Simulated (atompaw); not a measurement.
# A PAW (atompaw) potential for O, from input to tests

Do these settings give a usable potential? It is generated, then checked for scattering, ghosts and hardness.

Method: atompaw 4.2.0.5, PBE, scalar-relativistic.

### Step 1. Settings

Typed settings, in words:

- element: oxygen (O, Z = 8)
- type: PAW
- frozen core: [He]
- valence charge: 6
- reference configuration: 2s2 2p4
- partial waves: 2s (bound): rc 1.85 bohr; 2s channel at 2.5 Ry: rc 0.60 bohr; 2p (bound): rc 1.85 bohr; 2p channel at -0.25 Ry: rc 1.85 bohr; 3d channel at 0.2 Ry: rc 1.85 bohr; 3d channel at 2.2 Ry: rc 1.65 bohr
- local potential: troulliermartins scheme with l = 3 at 1 Ry, radius 1.40 bohr
- core correction: smooth core density matched at 1.50 bohr
- augmentation charge: gaussian compensation charge, radius 1.40 bohr; PAW radius 1.85 bohr; waves and projectors: custom polynom vanderbiltortho

An earlier all-electron run gives the scale for the radii.

All-electron outer shells of the reference configuration (PBE, scalar-relativistic, ld1.x):

| shell | level (eV) | outermost node (bohr) | outermost maximum (bohr) |
| --- | --- | --- | --- |
| 1s | -514.70 | – | 0.13 |
| 2s | -23.96 | 0.28 | 0.87 |
| 2p | -9.03 | – | 0.82 |

### Step 2. The generation run

The input, O.input:

```
O 8
GGA-PBE scalarrelativistic loggrid 1500 logderivrange -4 5 226
2 2 0 0 0 0
2 1 4
0 0 0
c
v
v
2
1.85 1.40 1.40 1.50
y
2.5
n
y
-0.25
n
y
0.2
y
2.2
n
custom polynom vanderbiltortho gaussian
3 1 troulliermartins
1.85
0.60
1.85
1.85
1.85
1.65
PWSCFOUT
UPFDX 0.0125d0 UPFXMIN -7.d0 UPFZMESH 8.d0
END
```

Command:

```bash
$ atompaw < O.input > O.log
```

The output, the file O (summary file):

```text
 Completed calculations for O (AE)

 Exchange-correlation type: GGA, Perdew-Burke-Ernzerhof

 Radial integration grid is logarithmic 
 r0 =   9.4606701E-04 h =   7.5685361E-03   n =      1500 rmax =   8.0000000E+01

 Scalar relativistic calculation

 AEatom converged in  28 iterations
   nz     =   8.00
   delta  =       2.962202216006E-17

 All Electron Orbital energies:         
  n  l      occupancy      energy
  1  0      2.0000000E+00 -3.7829545E+01
  2  0      2.0000000E+00 -1.7611442E+00
  2  1      4.0000000E+00 -6.6373865E-01

 Total energy
   Total                    :     -150.00366852631441

 ---
 Completed calculations for O (SC)

 Exchange-correlation type: GGA, Perdew-Burke-Ernzerhof

 Radial integration grid is logarithmic 
 r0 =   9.4606701E-04 h =   7.5685361E-03   n =      1500 rmax =   8.0000000E+01

 Scalar relativistic calculation

 SCatom converged in   1 iterations
   nz     =   8.00
   delta  =       8.520253247151E-18

 Valence Electron Orbital energies:         
  n  l      occupancy      energy
   2  0      2.0000000E+00 -1.7611442E+00
   2  1      4.0000000E+00 -6.6373865E-01

 Total energy
   Total                    :     -150.00366852752822
   Valence                  :      -41.15661530367223

 PAW parameters: 
       lmax =            2
         rc =    1.8588670699377647     
        irc =         1003
   rc_shape =    1.4046200936833133     
    rc_vloc =    1.4046200936833133     
    rc_core =    1.5036989599073352     
   Vloc: Norm-conserving Troullier-Martins with l= 3;e=   1.0000E+00
   Projector type: polynomial pseudization + Vanderbilt ortho.
   Gaussian compensation charge shape with gausstol =   1.0000E-04

 Number of basis functions     6
 No.   n  nodes  l      Energy         Cp coeff         Occ
  1    2    1    0   -0.1761144E+01 -0.3348300E+00  0.2000000E+01
  2  999    2    0    0.2500000E+01 -0.1662928E+01  0.0000000E+00
  3    2    0    1   -0.6637386E+00 -0.2384469E+03  0.4000000E+01
  4  999    1    1   -0.2500000E+00 -0.1045921E+02  0.0000000E+00
  5  999    0    2    0.2000000E+00 -0.1390181E+03  0.0000000E+00
  6  999    1    2    0.2200000E+01 -0.4207083E+02  0.0000000E+00

 Eigenvalues of overlap operator (in the basis of projectors):
    1        1.61903173E-01
    2        2.30528908E+00
    3        2.97130842E+01
    4        2.51169715E+02
    5        1.76261210E+03
    6        3.47535243E+03

 Orbital leakage outside PAW augmentation regions
   orb  is_core?  %out_of_sphere
   1 0    T           0.00
   2 0    F           9.43
   2 1    F          17.42

 Summary of PAW energies
   Total valence energy     :    -41.15661982641085
   Smooth energy            :     17.90511604127234
   One center               :    -59.06173586768318
   Smooth kinetic           :      9.37226837981757
   Vloc energy              :     -0.38634472608239
   Smooth exch-corr         :     -3.96052311000346
   One-center xc            :    -12.58962568041993
```

Run time: 1.2 s. Hardware: 1 thread, shared host.

Partial waves on a coarse radial grid (AE all-electron, PS pseudo):

```
r (bohr)   2p AE   2p PS    2s AE   2s PS
   0.071  0.0581  0.0065  -0.3933  0.1106
   0.142  0.1790  0.0256  -0.3847  0.2193
   0.213  0.3154  0.0567  -0.2062  0.3242
   0.285  0.4463  0.0992   0.0303  0.4251
   0.356  0.5581  0.1501   0.2613  0.5174
   0.427  0.6498  0.2081   0.4646  0.6012
   0.498  0.7219  0.2708   0.6314  0.6753
   0.569  0.7756  0.3358   0.7600  0.7388
   0.640  0.8124  0.4008   0.8529  0.7910
   0.712  0.8349  0.4642   0.9149  0.8321
   0.783  0.8449  0.5221   0.9495  0.8610
   0.854  0.8450  0.5735   0.9626  0.8783
   0.925  0.8373  0.6168   0.9587  0.8848
   0.996  0.8234  0.6511   0.9418  0.8810
   1.067  0.8048  0.6756   0.9151  0.8681
   1.138  0.7828  0.6903   0.8814  0.8472
   1.210  0.7579  0.6955   0.8423  0.8190
   1.281  0.7315  0.6920   0.8006  0.7859
   1.352  0.7041  0.6810   0.7573  0.7486
   1.423  0.6762  0.6639   0.7133  0.7088
   1.494  0.6480  0.6423   0.6695  0.6675
   1.565  0.6199  0.6178   0.6265  0.6257
   1.637  0.5918  0.5912   0.5841  0.5839
   1.708  0.5646  0.5645   0.5439  0.5439
   1.779  0.5381  0.5381   0.5055  0.5055
   1.850  0.5123  0.5123   0.4690  0.4690
```

### Step 3. Logarithmic derivatives

Taken from the files of the generation run. The phase is arctan(r·u′/u) with u = r·R, unwrapped, with energies in Ry. A pole is an energy at which the radial function vanishes at the test radius. The pseudo phase is shifted by a multiple of π to meet the all-electron one at the reference energy. Levels narrower than the energy grid can be missing from the poles. The last column is the largest difference on the grid between −1 and +1 Ry.

| channel | radius (bohr) | reference (Ry) | poles AE | poles PS | window around the reference with phases within 0.05 rad (Ry) | largest difference near zero (rad) |
| --- | --- | --- | --- | --- | --- | --- |
| s | 1.86 | -1.76 | -1.09 | -2.28, -1.08 | above -2.2 | 0.001 |
| p | 1.86 | -0.66 | 0.06 | 0.06 | below 3.7 | 0.000 |
| d | 1.86 | 0.20 | none | none | the whole range | 0.000 |

Phases (rad) along the scan:

| E (Ry) | s AE | s PS | d AE | d PS |
| --- | --- | --- | --- | --- |
| -4.00 | 1.224 | 4.364 | 1.336 | 1.336 |
| -3.52 | 1.169 | 4.308 | 1.325 | 1.325 |
| -3.04 | 1.068 | 4.204 | 1.312 | 1.312 |
| -2.56 | 0.812 | 3.931 | 1.298 | 1.297 |
| -2.08 | -0.249 | -0.232 | 1.280 | 1.280 |
| -1.60 | -1.301 | -1.301 | 1.259 | 1.259 |
| -1.12 | -1.560 | -1.559 | 1.233 | 1.233 |
| -0.64 | -1.671 | -1.671 | 1.201 | 1.200 |
| -0.16 | -1.743 | -1.742 | 1.158 | 1.158 |
| 0.32 | -1.802 | -1.801 | 1.100 | 1.100 |
| 0.80 | -1.861 | -1.860 | 1.016 | 1.016 |
| 1.28 | -1.928 | -1.928 | 0.886 | 0.886 |
| 1.76 | -2.015 | -2.015 | 0.663 | 0.663 |
| 2.24 | -2.139 | -2.138 | 0.264 | 0.264 |
| 2.72 | -2.335 | -2.335 | -0.324 | -0.324 |
| 3.20 | -2.672 | -2.670 | -0.824 | -0.824 |
| 3.68 | -3.199 | -3.194 | -1.114 | -1.115 |
| 4.16 | -3.732 | -3.724 | -1.280 | -1.282 |
| 4.64 | -4.075 | -4.067 | -1.385 | -1.387 |

### Step 4. Cutoff and ghost test in a Bessel basis

A separate test, outside the generator: the pseudo-atom's Hamiltonian at the reference potential is diagonalised in spherical Bessel functions j_l(qr) that vanish at 20 bohr, with q² up to the cutoff.

All-electron valence levels (Ry): 2s -1.7611, 2p -0.6637. The lowest levels of each channel (Ry) by cutoff; the last column sums, over occupied levels, occupation times the distance from the level at 400 Ry. A positive value at high cutoff is not a bound level.

| cutoff (Ry) | s #1 | s #2 | p #1 | d #1 | f #1 | Σ f·Δε (mRy) |
| --- | --- | --- | --- | --- | --- | --- |
| 8 | -1.7276 | -0.0116 | -0.3669 | 0.0789 | 0.1203 | 1254.5 |
| 12 | -1.7583 | -0.0131 | -0.5953 | 0.0789 | 0.1203 | 279.6 |
| 18 | -1.7610 | -0.0134 | -0.6603 | 0.0789 | 0.1203 | 14.0 |
| 21 | -1.7610 | -0.0134 | -0.6628 | 0.0789 | 0.1203 | 4.0 |
| 25 | -1.7610 | -0.0135 | -0.6632 | 0.0789 | 0.1203 | 2.6 |
| 35 | -1.7611 | -0.0136 | -0.6636 | 0.0789 | 0.1203 | 0.7 |
| 45 | -1.7611 | -0.0139 | -0.6637 | 0.0789 | 0.1203 | 0.1 |
| 400 | -2.3076 | -1.7611 | -0.6637 | 0.0789 | 0.1203 | 0.0 |

The sum stays within 10 mRy from 21 Ry and within 1 mRy from 35 Ry. The sum leaves out empty levels, which can need more. Ghost test: ghost state, bound below the all-electron valence or empty levels of the same l: s at -31.4 eV.

### Step 5. What came out

```
                                                quantity            value
               cutoffs for 10 and 1 mRy, occupied levels  21 Ry and 35 Ry
                                            bound ghosts   s at -31.40 eV
largest phase difference near zero energy, channels read        0.001 rad
         lowest eigenvalue of the overlap (Bessel basis)        0.934 (p)
        share of valence orbitals outside the PAW sphere  2s 9 %, 2p 17 %
                                                UPF file          written
```

**Reading.** It has a bound ghost (s), a state that the atom doesn't have, and that rules the file out. It counts as soft on the atom at that tolerance, with 21 Ry needed at the looser tolerance. The slowest occupied level is 2p: taken alone it needs 21 Ry to come within 1 mRy, against 15 Ry for 2s. Near zero energy the phases of the channels with partial waves agree within 0.001 rad. The pseudo curves have a pole with no partner nearby in the atom's: s at -2.28 Ry. These are tests on the free atom; a crystal test is still owed.
